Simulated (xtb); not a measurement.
# GFN2-xTB run of C2H7Ge2O (SMILES [H]/[C]=[CH]/[GeH2][O][GeH3])

Wanted: a geometry optimisation of C2H7Ge2O. 

Program for the calculation: xtb 6.7.1.

3 further runs of the same task are left out: 3 set aside as unsound or not needed.

### 1 The system as given

C2H7Ge2O has 12 atoms, charge 0, and is taken as a doublet. SMILES: `[H]/[C]=[CH]/[GeH2][O][GeH3]`. All atoms were displaced at random from a relaxed shape. The run starts from this shape.

Bond lengths: C1–C2 1.337 Å, C2–Ge3 1.970 Å, Ge3–O4 1.761 Å, O4–Ge5 1.646 Å, C1–H6 1.132 Å, C2–H7 1.028 Å, Ge3–H8 1.548 Å, Ge3–H9 1.620 Å, Ge5–H10 1.583 Å, Ge5–H11 1.473 Å, Ge5–H12 1.568 Å. Some angles: C1–C2–Ge3 115.8°, C2–Ge3–O4 109.9°, Ge3–O4–Ge5 137.3°, C1–C2–H7 132.0°, Ge3–C2–H7 112.1°, C2–C1–H6 132.2°, C2–Ge3–H8 114.3°, C2–Ge3–H9 114.3°, O4–Ge3–H8 106.9°, O4–Ge3–H9 102.9°.

### 2 A geometry optimisation at GFN2-xTB

Contents of .CHRG:

```
0
```

Contents of .UHF:

```
1
```

Contents of xcontrol:

```
$opt
   hessian=lindh-d2
$end
```

Contents of start.xyz:

```xyz
12

C     -2.23033000     0.00304000     1.69345000
C     -0.92484000     0.09079000     1.41830000
Ge    -0.21425000    -1.27051000     0.18424000
O      0.54152000    -0.48900000    -1.20070000
Ge     1.35522000     0.90927000    -1.50603000
H     -2.93299000     0.67943000     2.26766000
H     -0.20781000     0.77238000     1.69664000
H      0.84878000    -2.20468000     0.81054000
H     -1.34556000    -2.20557000    -0.50094000
H      2.67430000     0.95378000    -0.63288000
H      0.58482000     2.13817000    -1.25194000
H      1.87412000     0.70235000    -2.97126000
```

Command:

```bash
$ xtb start.xyz --gfn 2 -I xcontrol -o tight --parallel 1 > start.out 2> xtb.err
```

What it wrote:

```text
* xtb version 6.7.1
[...]
          :  # basis functions                  39          :
[...]
          :  # electrons                        29          :
[...]
          :  Hamiltonian                  GFN2-xTB          :
[...]
          :  net charge                          0          :
          :  unpaired electrons                  1          :
[...]
   *** convergence criteria satisfied after 14 iterations ***
[...]
   *** GEOMETRY OPTIMIZATION CONVERGED AFTER 54 ITERATIONS ***
[...]
   *** convergence criteria satisfied after 3 iterations ***
[...]
         ::                     SUMMARY                     ::
         :::::::::::::::::::::::::::::::::::::::::::::::::::::
         :: total energy             -15.661716607147 Eh    ::
         :: gradient norm              0.000139399800 Eh/a0 ::
         :: HOMO-LUMO gap              2.759074580228 eV    ::
         ::.................................................::
         :: SCC energy               -15.809106634722 Eh    ::
         :: -> isotropic ES            0.018133759853 Eh    ::
         :: -> anisotropic ES         -0.002492534706 Eh    ::
         :: -> anisotropic XC          0.007722570673 Eh    ::
         :: -> dispersion             -0.007719140555 Eh    ::
         :: repulsion energy           0.147390027575 Eh    ::
         :: add. restraining           0.000000000000 Eh    ::
         :: total charge              -0.000000000000 e     ::
         :::::::::::::::::::::::::::::::::::::::::::::::::::::
[...]
        15        1.0000           -0.3248929              -8.8408 (HOMO)
        16                         -0.2234988              -6.0817 (LUMO)
[...]
     #   Z          covCN         q      C6AA      α(0)
     1   6 C        1.935    -0.100    33.861     9.397
     2   6 C        2.788    -0.060    29.467     8.892
     3  32 Ge       3.642     0.250   166.944    23.213
     4   8 O        1.561    -0.414    21.175     6.209
     5  32 Ge       3.674     0.224   167.333    23.232
     6   1 H        0.927     0.074     2.046     2.237
     7   1 H        0.923     0.077     2.006     2.215
     8   1 H        0.935    -0.003     3.111     2.758
     9   1 H        0.936    -0.000     3.059     2.735
    10   1 H        0.937    -0.023     3.477     2.915
    11   1 H        0.937    -0.021     3.455     2.906
    12   1 H        0.939    -0.004     3.133     2.767
[...]
     #   Z sym  total        # sym  WBO       # sym  WBO       # sym  WBO
 ---------------------------------------------------------------------------
     1   6 C    3.401 --     2 C    2.154     6 H    0.964     3 Ge   0.145
     2   6 C    3.982 --     1 C    2.154     7 H    0.863     3 Ge   0.799
     3  32 Ge   3.638 --     4 O    1.028     9 H    0.807     8 H    0.804
                             2 C    0.799     1 C    0.145
     4   8 O    2.365 --     5 Ge   1.093     3 Ge   1.028
     5  32 Ge   3.634 --     4 O    1.093    10 H    0.833    11 H    0.833
                            12 H    0.831
     6   1 H    0.993 --     1 C    0.964
     7   1 H    0.985 --     2 C    0.863
     8   1 H    1.000 --     3 Ge   0.804
     9   1 H    1.000 --     3 Ge   0.807
    10   1 H    0.999 --     5 Ge   0.833
    11   1 H    1.000 --     5 Ge   0.833
[...]
molecular dipole:
                 x           y           z       tot (Debye)
 q only:       -0.174       0.313       0.392
   full:       -0.122       0.480       0.405       1.625
molecular quadrupole (traceless):
[...]
          | TOTAL ENERGY              -15.661716607147 Eh   |
          | GRADIENT NORM               0.000139399800 Eh/α |
          | HOMO-LUMO GAP               2.759074580228 eV   |
           -------------------------------------------------
[...]
```

Standard error:

```text
normal termination of xtb
```

It also wrote xtbopt.xyz:

```text
12
 energy: -15.661716607147 gnorm: 0.000139399800 xtb: 6.7.1
C           -1.98572324354949       -0.00752125246967        2.05019938755845
C           -0.98431625236710        0.12143503131648        1.25869788157796
Ge          -0.34775186615440       -1.34618968478520        0.08381480157128
O            0.72991976126677       -0.61328682874294       -1.09515177859418
Ge           1.47242084910020        0.91139978152164       -1.46823090891825
H           -2.57246627199812        0.52032445667994        2.76525302641949
H           -0.37900793200115        1.02900234357670        1.11117820441928
H            0.50578815579679       -2.39304552351026        0.76589365448925
H           -1.41502002603513       -2.01664064369765       -0.74728462964507
H            2.33080938009747        1.33524798849995       -0.30739423723321
H            0.39498414672126        1.93080746125115       -1.71800576458419
H            2.27334329912335        0.60791687036072       -2.69188963706178
```

It took 1.3 s on 1 thread of Intel Xeon at 2.50GHz (Skylake/Cascade Lake), shared host.

Step by step:

| step | energy from the first frame kept (eV) |
| --- | --- |
| 0 | 0.0000 |
| 3 | -0.4967 |
| 6 | -0.5072 |
| 9 | -0.5079 |
| 12 | -0.5092 |
| 15 | -0.5098 |
| 18 | -0.5103 |
| 21 | -0.5109 |
| 24 | -0.5111 |
| 27 | -0.5115 |
| 30 | -0.5118 |
| 33 | -0.5122 |
| 36 | -0.5127 |
| 39 | -0.5130 |
| 42 | -0.5132 |
| 45 | -0.5135 |
| 48 | -0.5136 |
| 51 | -0.5139 |
| 53 | -0.5139 |

After the run. Bond lengths: C1–C2 1.283 Å, C2–Ge3 1.985 Å, Ge3–O4 1.757 Å, O4–Ge5 1.736 Å, C1–H6 1.065 Å, C2–H7 1.101 Å, Ge3–H8 1.513 Å, Ge3–H9 1.510 Å, Ge5–H10 1.505 Å, Ge5–H11 1.504 Å, Ge5–H12 1.494 Å. Some angles: C1–C2–Ge3 122.8°, C2–Ge3–O4 106.6°, Ge3–O4–Ge5 140.6°, C1–C2–H7 126.5°, Ge3–C2–H7 110.7°, C2–C1–H6 142.6°, C2–Ge3–H8 115.2°, C2–Ge3–H9 115.3°, O4–Ge3–H8 104.2°, O4–Ge3–H9 104.4°.

### 3 Summary of results

Level: GFN2-xTB.

```
                      quantity          value
       total energy at the end   -15.66172 Eh
                 dipole moment         1.62 D
   HOMO energy (partly filled)       -8.84 eV
                   LUMO energy       -6.08 eV
             dispersion energy  -20.27 kJ/mol
mean polarisability (D4 model)     89.5 bohr³
```

In words: At the final geometry: Bond lengths: C1–C2 1.283 Å, C2–Ge3 1.985 Å, Ge3–O4 1.757 Å, O4–Ge5 1.736 Å, C1–H6 1.065 Å, C2–H7 1.101 Å, Ge3–H8 1.513 Å, Ge3–H9 1.510 Å, Ge5–H10 1.505 Å, Ge5–H11 1.504 Å, Ge5–H12 1.494 Å. Some angles: C1–C2–Ge3 122.8°, C2–Ge3–O4 106.6°, Ge3–O4–Ge5 140.6°, C1–C2–H7 126.5°, Ge3–C2–H7 110.7°, C2–C1–H6 142.6°, C2–Ge3–H8 115.2°, C2–Ge3–H9 115.3°, O4–Ge3–H8 104.2°, O4–Ge3–H9 104.4°. The optimisation took 54 steps and changed the energy by -0.514 eV.
